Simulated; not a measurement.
# GaSe3: a trial structure relaxed, part 3 of 4

Aim: relax a trial structure of GaSe3 and see where it ends.

DFT PBE, scalar-relativistic, plane waves, PAW. The steps go on from the part before.

## Step 7: Coarse relaxation, continued (after the kick)

The last step of the unfinished run is taken as the new start.

Input file input.yaml:

```yaml
crystal:
  lattice:
    - [4.1098205355, -0.0126275646, -0.0356592966]
    - [-0.1183207864, 6.1161519252, 0.3782350903]
    - [-0.6921343341, -2.0408185426, 8.9810706699]
  atoms:
    - { symbol: Ga, position: [0.1610542919, 0.4228167202, 0.8722956906] }
    - { symbol: Ga, position: [0.6323821986, 0.2768779146, 0.151097559] }
    - { symbol: Se, position: [0.5890399467, 0.1419282464, 0.8842033776] }
    - { symbol: Se, position: [0.7630286561, 0.023030521, 0.3177007706] }
    - { symbol: Se, position: [0.8907014209, 0.5215379721, 0.6456273661] }
    - { symbol: Se, position: [0.1442105335, 0.5200875329, 0.1539964274] }
    - { symbol: Se, position: [0.4923357499, 0.2719086492, 0.5033284762] }
    - { symbol: Se, position: [0.3272472022, 0.8218124436, 0.9717503326] }
basis:
  ecutwfc: 420
kpoints:
  mp_grid: { grid: [4, 4, 2] }
hamiltonian:
  xc: pbe
scf:
  occupations: { method: gaussian, width: 0.1 }
  lower_state_search: "off"
output:
  forces: true
  stress: true
  eigenvalues: true
relax:
  adjacent_minimum: "off"
  f_tol: 0.04
  max_steps: 70
  cell: { stress_tol: 0.4 }
```

Launch:

```console
$ dft run input.yaml --threads 1 --pin off --max-ram 2560MiB --backend cpu --events-out ev --progress --plain --runs-dir out
```

The log of the run:

```text
Warning: RAYON_NUM_THREADS=1 ignored (pool sized by the plan → 1); use --threads N
Engine: dft, x86_64-unknown-linux-gnu
Pseudopotentials: kind: paw
Pseudopotential: Ga, paw, valence charge 13, recommended cutoff 420 eV (normal), Ga.paw
Pseudopotential: Se, paw, valence charge 16, recommended cutoff 420 eV (normal), Se.paw
Functional definition: PBE
  parameter kappa = 0.804
  parameter beta = 0.06672455060314922
  exchange = pbe_x(kappa = kappa, mu = beta*pi^2/3)
  correlation = pbe_c(beta = beta)
Crystal: 8 atoms, lattice volume = 228.753 Å³
Basis set: ecut = 420 eV, 4467 PW (Γ), exchange–correlation on 60×90×128 points (8 copies of the dense FFT grid, shifted against one another)
Bands: 74, of which v1, the nominal top of the filled ones, is band 61 counted from 1 (60 counted from 0)
Symmetry: 1 space group operations
Space group: P1 (ITA 1), of the structure as read, at distance tolerance 6.1e-5 Å
k-points: 20 of 32 (time reversal used)
Non-local potential: Ga, projectors of the file, l = 0: 2, l = 1: 2, l = 2: 3, l = 3: 1
Non-local potential: Se, projectors of the file, l = 0: 2, l = 1: 2, l = 2: 3, l = 3: 1
PAW form: soft (Blöchl's): semilocal exchange-correlation on the pseudo side does not see the compensation charge
PAW one-centre angular grid: Ga, 590 points (default); XC on 64 Gauss nodes
PAW one-centre angular grid: Se, 590 points (default); XC on 64 Gauss nodes
Initial density: superposition of atomic densities (neutral atoms: chi_scale 0, normalization atom), corrected by the library's trained network
Initial wavefunctions: pseudopotential atomic-orbital guess
Functional: x = pbe(κ = 0.804, μ = 0.2195149727645171), c = pbe(β = 0.06672455060314922)
SCF iter   1: F=—  HF=-40381.985202 eV  |F-HF|=—  |Δ(HF+E_count)|=         —  Δρ=2.72e-3  dr2=2.11e-2  ethr=1.77e-3  ⟨swp⟩=5.5  Hψ=5254  notcnv=0  defer=29
preconditioner: auto → Resta (q_TF=auto, 2.457 Å⁻¹)  ε∞=3.2  [insulator: Δε(μ)=0.821 eV  Ē_g=12.942 eV  σ=0.100 eV  W_gap=1.00  n_scr=54 (ndim 8)  ℏωp=19.3 eV  f_vac=0.173  D(μ)=0.00/eV (n_scr^D=0)  ε∞_Penn≈3.2]
SCF iter   2: F=—  HF=-40381.980583 eV  |F-HF|=—  |Δ(HF+E_count)|=   4.62e-3  Δρ=1.44e-3  dr2=5.15e-3  ethr=1.73e-5  ⟨swp⟩=2.0  Hψ=1886  notcnv=0  defer=37
SCF iter   3: F=—  HF=-40381.980645 eV  |F-HF|=—  |Δ(HF+E_count)|=   6.21e-5  Δρ=5.79e-4  dr2=1.42e-3  ethr=4.22e-6  ⟨swp⟩=2.0  Hψ=1948  notcnv=0  defer=37
SCF iter   4: F=—  HF=-40381.980311 eV  |F-HF|=—  |Δ(HF+E_count)|=   3.34e-4  Δρ=1.74e-4  dr2=1.04e-4  ethr=1.16e-6  ⟨swp⟩=2.0  Hψ=1948  notcnv=0  defer=37
SCF iter   5: F=—  HF=-40381.980364 eV  |F-HF|=—  |Δ(HF+E_count)|=   5.33e-5  Δρ=7.22e-5  dr2=2.35e-5  ethr=8.52e-8  ⟨swp⟩=2.0  Hψ=1947  notcnv=0  defer=37
SCF iter   6: F=—  HF=-40381.980444 eV  |F-HF|=—  |Δ(HF+E_count)|=   7.95e-5  Δρ=3.38e-5  dr2=7.30e-6  ethr=1.92e-8  ⟨swp⟩=2.0  Hψ=2248  notcnv=0  defer=37
SCF iter   7: F=—  HF=-40381.980446 eV  |F-HF|=—  |Δ(HF+E_count)|=   1.83e-6  Δρ=1.28e-5  dr2=6.79e-7  ethr=5.99e-9  ⟨swp⟩=2.0  Hψ=1948  notcnv=0  defer=37
SCF iter   8: F=—  HF=-40381.980446 eV  |F-HF|=—  |Δ(HF+E_count)|=   7.46e-7  Δρ=5.49e-6  dr2=1.29e-7  ethr=5.57e-10  ⟨swp⟩=2.0  Hψ=2508  notcnv=0  defer=37
SCF iter   9: F=-40381.980446 eV  HF=-40381.980446 eV  |F-HF|=1.79e-8  |Δ(HF+E_count)|=   9.05e-8  Δρ=2.13e-6  dr2=1.64e-8  ethr=8.20e-11  ⟨swp⟩=9.8  Hψ=6931  notcnv=0
SCF 1 converged in 9 iterations: F = -40381.980446 eV  dr2 = 1.64e-8
relax step   1: F+E_penalty+E_count = -40381.98044638 eV  Δ(F+E_penalty+E_count) = +0.000e0 eV  max|allowed force component| = 5.937e-1 eV/Å  Δτ_max = 0.0000 Å  P = +0.530 GPa  Ω = 228.753 Å³  (9 SCF iters, dr2 threshold 1.00e-7 eV, accepted)
Crystal: 8 atoms, lattice volume = 233.754 Å³
Basis set: ecut = 420 eV, 4567 PW (Γ), exchange–correlation on 60×90×128 points (8 copies of the dense FFT grid, shifted against one another)
Initial density: handed on by an earlier stage of this run
Initial wavefunctions: those handed on with the density
iter 1 solved again at ethr=1.41e-4 eV; its pass at ethr=3.10e-3 eV (dr2=1.72e-1 eV) is discarded
SCF iter   1: F=—  HF=-40382.216319 eV  |F-HF|=—  |Δ(HF+E_count)|=         —  Δρ=1.18e-2  dr2=1.75e-1  ethr=1.41e-4  ⟨swp⟩=1.9  Hψ=8102  notcnv=0
preconditioner: auto → Resta (q_TF=auto, 2.448 Å⁻¹)  ε∞=3.2  [insulator: Δε(μ)=0.783 eV  Ē_g=12.875 eV  σ=0.100 eV  W_gap=1.00  n_scr=58 (ndim 8)  ℏωp=19.1 eV  f_vac=0.181  D(μ)=0.00/eV (n_scr^D=0)  ε∞_Penn≈3.2]
SCF iter   2: F=—  HF=-40382.180103 eV  |F-HF|=—  |Δ(HF+E_count)|=   3.62e-2  Δρ=5.61e-3  dr2=3.26e-2  ethr=1.41e-4  ⟨swp⟩=2.6  Hψ=2378  notcnv=0
SCF iter   3: F=—  HF=-40382.179116 eV  |F-HF|=—  |Δ(HF+E_count)|=   9.87e-4  Δρ=1.52e-3  dr2=9.72e-3  ethr=2.67e-5  ⟨swp⟩=2.0  Hψ=2914  notcnv=0
SCF iter   4: F=—  HF=-40382.178631 eV  |F-HF|=—  |Δ(HF+E_count)|=   4.85e-4  Δρ=5.19e-4  dr2=7.70e-4  ethr=7.97e-6  ⟨swp⟩=2.9  Hψ=2693  notcnv=0
SCF iter   5: F=—  HF=-40382.178952 eV  |F-HF|=—  |Δ(HF+E_count)|=   3.21e-4  Δρ=1.71e-4  dr2=1.18e-4  ethr=6.31e-7  ⟨swp⟩=3.0  Hψ=2540  notcnv=0
SCF iter   6: F=—  HF=-40382.178946 eV  |F-HF|=—  |Δ(HF+E_count)|=   5.80e-6  Δρ=5.46e-5  dr2=1.15e-5  ethr=9.68e-8  ⟨swp⟩=2.0  Hψ=2340  notcnv=0
SCF iter   7: F=—  HF=-40382.178954 eV  |F-HF|=—  |Δ(HF+E_count)|=   7.92e-6  Δρ=2.23e-5  dr2=2.22e-6  ethr=9.41e-9  ⟨swp⟩=2.0  Hψ=2700  notcnv=0
SCF iter   8: F=-40382.178956 eV  HF=-40382.178955 eV  |F-HF|=1.79e-7  |Δ(HF+E_count)|=   1.44e-6  Δρ=8.60e-6  dr2=2.37e-7  ethr=6.56e-10  ⟨swp⟩=7.3  Hψ=7879  notcnv=0
SCF 2 converged in 8 iterations: F = -40382.178956 eV  dr2 = 2.37e-7
relax step   2: F+E_penalty+E_count = -40382.17895568 eV  Δ(F+E_penalty+E_count) = -1.985e-1 eV  max|allowed force component| = 2.504e-1 eV/Å  Δτ_max = 0.1822 Å  P = -0.346 GPa  Ω = 233.754 Å³  energy of the carried Pulay correction = -5.219e-4 eV  (8 SCF iters, dr2 threshold 8.00e-7 eV, accepted)
Crystal: 8 atoms, lattice volume = 231.887 Å³
Basis set: ecut = 420 eV, 4519 PW (Γ), exchange–correlation on 60×90×128 points (8 copies of the dense FFT grid, shifted against one another)
iter 1 solved again at ethr=1.54e-4 eV; its pass at ethr=3.10e-3 eV (dr2=1.88e-1 eV) is discarded
SCF iter   1: F=—  HF=-40382.278467 eV  |F-HF|=—  |Δ(HF+E_count)|=         —  Δρ=1.09e-2  dr2=1.93e-1  ethr=1.54e-4  ⟨swp⟩=2.0  Hψ=8527  notcnv=0
preconditioner: auto → Resta (q_TF=auto, 2.451 Å⁻¹)  ε∞=3.2  [insulator: Δε(μ)=0.886 eV  Ē_g=12.890 eV  σ=0.100 eV  W_gap=1.00  n_scr=60 (ndim 8)  ℏωp=19.2 eV  f_vac=0.173  D(μ)=0.00/eV (n_scr^D=0)  ε∞_Penn≈3.2]
SCF iter   2: F=—  HF=-40382.237368 eV  |F-HF|=—  |Δ(HF+E_count)|=   4.11e-2  Δρ=5.44e-3  dr2=3.31e-2  ethr=1.54e-4  ⟨swp⟩=3.5  Hψ=2284  notcnv=0
SCF iter   3: F=—  HF=-40382.234718 eV  |F-HF|=—  |Δ(HF+E_count)|=   2.65e-3  Δρ=1.77e-3  dr2=6.68e-3  ethr=2.71e-5  ⟨swp⟩=2.1  Hψ=2793  notcnv=0
SCF iter   4: F=—  HF=-40382.235349 eV  |F-HF|=—  |Δ(HF+E_count)|=   6.30e-4  Δρ=5.19e-4  dr2=6.99e-4  ethr=5.48e-6  ⟨swp⟩=2.0  Hψ=2324  notcnv=0
SCF iter   5: F=—  HF=-40382.235658 eV  |F-HF|=—  |Δ(HF+E_count)|=   3.09e-4  Δρ=2.06e-4  dr2=1.62e-4  ethr=5.73e-7  ⟨swp⟩=2.0  Hψ=2620  notcnv=0
SCF iter   6: F=—  HF=-40382.235595 eV  |F-HF|=—  |Δ(HF+E_count)|=   6.31e-5  Δρ=5.81e-5  dr2=1.22e-5  ethr=1.33e-7  ⟨swp⟩=2.0  Hψ=2622  notcnv=0
SCF iter   7: F=—  HF=-40382.235604 eV  |F-HF|=—  |Δ(HF+E_count)|=   9.13e-6  Δρ=2.80e-5  dr2=3.01e-6  ethr=1.00e-8  ⟨swp⟩=2.0  Hψ=2699  notcnv=0
SCF iter   8: F=-40382.235606 eV  HF=-40382.235605 eV  |F-HF|=3.62e-7  |Δ(HF+E_count)|=   1.63e-6  Δρ=1.02e-5  dr2=2.87e-7  ethr=6.56e-10  ⟨swp⟩=9.1  Hψ=8153  notcnv=0
SCF 3 converged in 8 iterations: F = -40382.235606 eV  dr2 = 2.87e-7
relax step   3: F+E_penalty+E_count = -40382.23560568 eV  Δ(F+E_penalty+E_count) = -5.665e-2 eV  max|allowed force component| = 2.659e-1 eV/Å  Δτ_max = 0.1402 Å  P = -0.352 GPa  Ω = 231.887 Å³  energy of the carried Pulay correction = -3.283e-4 eV  (8 SCF iters, dr2 threshold 8.00e-7 eV, accepted)
[... 13 lines left out ...]
relax step   4: F+E_penalty+E_count = -40382.23366544 eV  Δ(F+E_penalty+E_count) = +1.940e-3 eV  max|allowed force component| = 4.919e-1 eV/Å  Δτ_max = 0.1517 Å  P = +0.788 GPa  Ω = 225.202 Å³  energy of the carried Pulay correction = +3.776e-4 eV  (8 SCF iters, dr2 threshold 8.00e-7 eV, rejected (line search))
[... 15 lines left out ...]
relax step   5: F+E_penalty+E_count = -40382.27740728 eV  Δ(F+E_penalty+E_count) = -4.180e-2 eV  max|allowed force component| = 6.326e-2 eV/Å  Δτ_max = 0.0844 Å  P = -0.084 GPa  Ω = 228.294 Å³  energy of the carried Pulay correction = +4.856e-5 eV  (10 SCF iters, accepted)
[... 13 lines left out ...]
relax step   6: F+E_penalty+E_count = -40382.28514392 eV  Δ(F+E_penalty+E_count) = -7.737e-3 eV  max|allowed force component| = 7.325e-2 eV/Å  Δτ_max = 0.1000 Å  P = +0.010 GPa  Ω = 227.616 Å³  energy of the carried Pulay correction = +1.203e-4 eV  (8 SCF iters, dr2 threshold 2.50e-7 eV, accepted)
Crystal: 8 atoms, lattice volume = 226.906 Å³
Basis set: ecut = 420 eV, 4415 PW (Γ), exchange–correlation on 60×90×128 points (8 copies of the dense FFT grid, shifted against one another)
iter 1 solved again at ethr=1.22e-5 eV; its pass at ethr=3.10e-3 eV (dr2=1.49e-2 eV) is discarded
SCF iter   1: F=—  HF=-40382.290992 eV  |F-HF|=—  |Δ(HF+E_count)|=         —  Δρ=3.18e-3  dr2=1.38e-2  ethr=1.22e-5  ⟨swp⟩=2.0  Hψ=6786  notcnv=0
preconditioner: auto → Resta (q_TF=auto, 2.460 Å⁻¹)  ε∞=3.3  [insulator: Δε(μ)=1.020 eV  Ē_g=12.906 eV  σ=0.100 eV  W_gap=1.00  n_scr=60 (ndim 8)  ℏωp=19.4 eV  f_vac=0.157  D(μ)=0.00/eV (n_scr^D=0)  ε∞_Penn≈3.3]
SCF iter   2: F=—  HF=-40382.287557 eV  |F-HF|=—  |Δ(HF+E_count)|=   3.43e-3  Δρ=1.59e-3  dr2=2.80e-3  ethr=1.13e-5  ⟨swp⟩=2.0  Hψ=1920  notcnv=0
SCF iter   3: F=—  HF=-40382.287334 eV  |F-HF|=—  |Δ(HF+E_count)|=   2.23e-4  Δρ=3.21e-4  dr2=3.69e-4  ethr=2.29e-6  ⟨swp⟩=2.0  Hψ=2700  notcnv=0
SCF iter   4: F=—  HF=-40382.287316 eV  |F-HF|=—  |Δ(HF+E_count)|=   1.80e-5  Δρ=1.54e-4  dr2=6.38e-5  ethr=3.03e-7  ⟨swp⟩=2.0  Hψ=2640  notcnv=0
SCF iter   5: F=—  HF=-40382.287364 eV  |F-HF|=—  |Δ(HF+E_count)|=   4.80e-5  Δρ=7.42e-5  dr2=2.84e-5  ethr=5.23e-8  ⟨swp⟩=2.0  Hψ=2640  notcnv=0
SCF iter   6: F=—  HF=-40382.287358 eV  |F-HF|=—  |Δ(HF+E_count)|=   6.22e-6  Δρ=2.36e-5  dr2=1.65e-6  ethr=2.33e-8  ⟨swp⟩=2.0  Hψ=2700  notcnv=0
SCF iter   7: F=-40382.287359 eV  HF=-40382.287359 eV  |F-HF|=3.03e-7  |Δ(HF+E_count)|=   5.52e-7  Δρ=8.47e-6  dr2=2.67e-7  ethr=2.75e-10  ⟨swp⟩=8.2  Hψ=8144  notcnv=0
SCF 7 converged in 7 iterations: F = -40382.287359 eV  dr2 = 2.67e-7
relax step   7: F+E_penalty+E_count = -40382.28735896 eV  Δ(F+E_penalty+E_count) = -2.215e-3 eV  max|allowed force component| = 6.261e-2 eV/Å  Δτ_max = 0.0404 Å  P = +0.049 GPa  Ω = 226.906 Å³  energy of the carried Pulay correction = +1.957e-4 eV  (7 SCF iters, dr2 threshold 3.35e-7 eV, accepted)
Crystal: 8 atoms, lattice volume = 226.712 Å³
Basis set: ecut = 420 eV, 4413 PW (Γ), exchange–correlation on 60×90×128 points (8 copies of the dense FFT grid, shifted against one another)
iter 1 solved again at ethr=2.54e-6 eV; its pass at ethr=3.10e-3 eV (dr2=3.10e-3 eV) is discarded
SCF iter   1: F=—  HF=-40382.289511 eV  |F-HF|=—  |Δ(HF+E_count)|=         —  Δρ=1.61e-3  dr2=2.89e-3  ethr=2.54e-6  ⟨swp⟩=3.0  Hψ=6811  notcnv=0
preconditioner: auto → Resta (q_TF=auto, 2.461 Å⁻¹)  ε∞=3.3  [insulator: Δε(μ)=0.992 eV  Ē_g=12.903 eV  σ=0.100 eV  W_gap=1.00  n_scr=60 (ndim 8)  ℏωp=19.4 eV  f_vac=0.157  D(μ)=0.00/eV (n_scr^D=0)  ε∞_Penn≈3.3]
Step cancelled. What follows is not a result of the run: it is the report of the last solve that finished, which converged after 7 SCF iterations.
Free energy (F): -40382.287359 eV
Harris-Foulkes:  -40382.287359 eV  (|F-HF|=3.03e-7)
Internal energy: -40382.287359 eV  (E = F + TS)
E sigma→0 (E₀):  -40382.287359 eV
Fermi energy:    6.091232 eV
--- Per-component energies (eV) ---
  E_band       = -2697.087014
  E_kinetic    = 932.996612
  E_local      = -21564.486542  (includes V_loc(G=0)·N_el)
  E_nonlocal   = -2718.474626
  E_hartree    = 10434.275477
  E_xc         = -758.535915
  E_vxc        = -698.219121  (∫ρ·V_xc dr)
  E_paw        = -15449.887174  (= ΣΔE_a)
  E_vpaw       = 482.560970  (= ΣTr[D̂ρ^β])
  E_aug_tail   = -0.002012  (compensation charges beyond the density's cutoff)
  E_ewald      = -11258.173180
  E_smearing   = -0.000000  (= −TS)
  E_closure    = 0.000000  (closes the sum)
  Σ components = -40382.287359   (vs F -40382.287359, Δ=0.00e0)
--- Forces (eV/Å), atoms counted from 1 ---
  atom   1  Ga    -0.03121432    -0.01324265     0.00756852
  atom   2  Ga    -0.00054630     0.01547571     0.00963596
  atom   3  Se     0.00225118    -0.03581142    -0.02632584
  atom   4  Se    -0.01259667    -0.01406121    -0.00616562
  atom   5  Se    -0.01254979     0.00496679    -0.01278543
  atom   6  Se    -0.03954907    -0.00775560     0.01087366
  atom   7  Se     0.03171574     0.00276522    -0.01252744
  atom   8  Se     0.06262933     0.04777436     0.02978480
  max |Σ_I F_I| component: 1.40e-4 eV/Å
--- Stress (GPa, compression-positive) ---
       -0.001229      -0.038948      -0.001122
       -0.038949       0.024795       0.048333
       -0.001122       0.048334       0.071567
  P = ⅓ Tr σ = 0.0317 GPa (0.317 kbar)
--- Band table (eV; the first three rows and the last of 20) ---
  k-point 0: bands = ["-42.4070", "-42.4025", "-42.1752", "-42.1633", "-42.1452", "-42.1368", "-42.1247", "-42.0789", "-42.0769", "-42.0685", "-41.9123", "-41.9121", "-41.8989", "-41.8723", "-41.8701", "-41.8683", "-41.8090", "-41.7950", "-41.7843", "-41.7825", "-41.7820", "-41.7734", "-41.7700", "-41.6954", "-41.6765", "-41.6757", "-41.5815", "-41.5739", "-41.5662", "-41.5660", "-9.3754", "-9.3245", "-9.2611", "-9.2231", "-9.2041", "-9.1787", "-9.1535", "-9.1470", "-9.1264", "-9.1092", "-8.8444", "-8.3158", "-7.1816", "-6.7418", "-5.8412", "-4.8749", "-0.9640", "0.1416", "1.2858", "1.9531", "2.5090", "2.7172", "2.8733", "3.1058", "3.5872", "3.9395", "4.1927", "4.3829", "4.6968", "5.1114", "5.4530", "6.9172", "7.0715", "7.6803", "7.9690", "8.0766", "9.3640", "10.1695", "10.4586", "11.3556", "11.7431", "12.1002", "12.4058", "12.4385"]
  k-point 1: bands = ["-42.4070", "-42.4025", "-42.1752", "-42.1633", "-42.1452", "-42.1368", "-42.1247", "-42.0789", "-42.0769", "-42.0685", "-41.9123", "-41.9121", "-41.8989", "-41.8723", "-41.8701", "-41.8683", "-41.8090", "-41.7950", "-41.7843", "-41.7825", "-41.7820", "-41.7734", "-41.7700", "-41.6954", "-41.6765", "-41.6757", "-41.5815", "-41.5739", "-41.5662", "-41.5660", "-9.3534", "-9.3309", "-9.2589", "-9.2300", "-9.2030", "-9.1874", "-9.1535", "-9.1481", "-9.1241", "-9.1089", "-8.7649", "-8.4822", "-6.9649", "-6.8313", "-5.8595", "-4.9191", "-0.8483", "0.1069", "1.2377", "1.7345", "2.3486", "2.6977", "2.8759", "3.1553", "3.6873", "4.0939", "4.4330", "4.5162", "4.9081", "5.0579", "5.2575", "6.5994", "7.3966", "7.4516", "7.8443", "8.1984", "9.6058", "10.1478", "10.3631", "10.9137", "11.6095", "11.8032", "12.2138", "12.7194"]
  k-point 2: bands = ["-42.4070", "-42.4025", "-42.1752", "-42.1633", "-42.1452", "-42.1368", "-42.1247", "-42.0789", "-42.0769", "-42.0685", "-41.9123", "-41.9121", "-41.8989", "-41.8723", "-41.8701", "-41.8683", "-41.8090", "-41.7950", "-41.7843", "-41.7825", "-41.7820", "-41.7734", "-41.7700", "-41.6954", "-41.6765", "-41.6757", "-41.5815", "-41.5739", "-41.5662", "-41.5660", "-9.3819", "-9.3259", "-9.2591", "-9.2174", "-9.2022", "-9.1786", "-9.1541", "-9.1464", "-9.1266", "-9.1097", "-8.7938", "-8.2085", "-7.2532", "-7.0125", "-5.7339", "-4.9011", "-0.5898", "-0.0038", "1.4373", "1.8208", "2.2698", "2.5860", "2.9694", "3.2336", "3.5849", "4.0904", "4.2877", "4.5336", "4.7077", "5.0354", "5.2875", "6.7086", "7.2077", "7.5442", "7.9490", "8.4558", "9.3494", "9.5980", "10.5219", "11.4062", "11.5151", "11.8290", "12.4507", "12.6262"]
  k-point 19: bands = ["-42.4069", "-42.4024", "-42.1752", "-42.1633", "-42.1452", "-42.1368", "-42.1248", "-42.0788", "-42.0769", "-42.0686", "-41.9123", "-41.9121", "-41.8989", "-41.8723", "-41.8702", "-41.8682", "-41.8090", "-41.7950", "-41.7843", "-41.7825", "-41.7820", "-41.7733", "-41.7700", "-41.6954", "-41.6766", "-41.6757", "-41.5815", "-41.5739", "-41.5662", "-41.5660", "-9.3556", "-9.3317", "-9.2797", "-9.2193", "-9.2076", "-9.1643", "-9.1560", "-9.1471", "-9.1299", "-9.1080", "-8.4113", "-7.6346", "-7.1393", "-6.8075", "-5.9700", "-5.2873", "-0.9064", "-0.4496", "0.6936", "0.9887", "1.5763", "2.2893", "2.5670", "2.7621", "3.1556", "3.5413", "3.7804", "4.4721", "4.5229", "4.8294", "5.5831", "6.9388", "7.7766", "7.8431", "8.5836", "8.7210", "9.5140", "10.2302", "10.5164", "10.9917", "11.8060", "12.2756", "12.6124", "13.3259"]
End of that report.
Error: SIGTERM received: cancelled by the caller after 1 completed SCF iterations
```

It took 6.2 min on 1 thread of Intel Xeon at 2.50GHz (Skylake/Cascade Lake), shared host.


(Continued in part 4 of 4.)
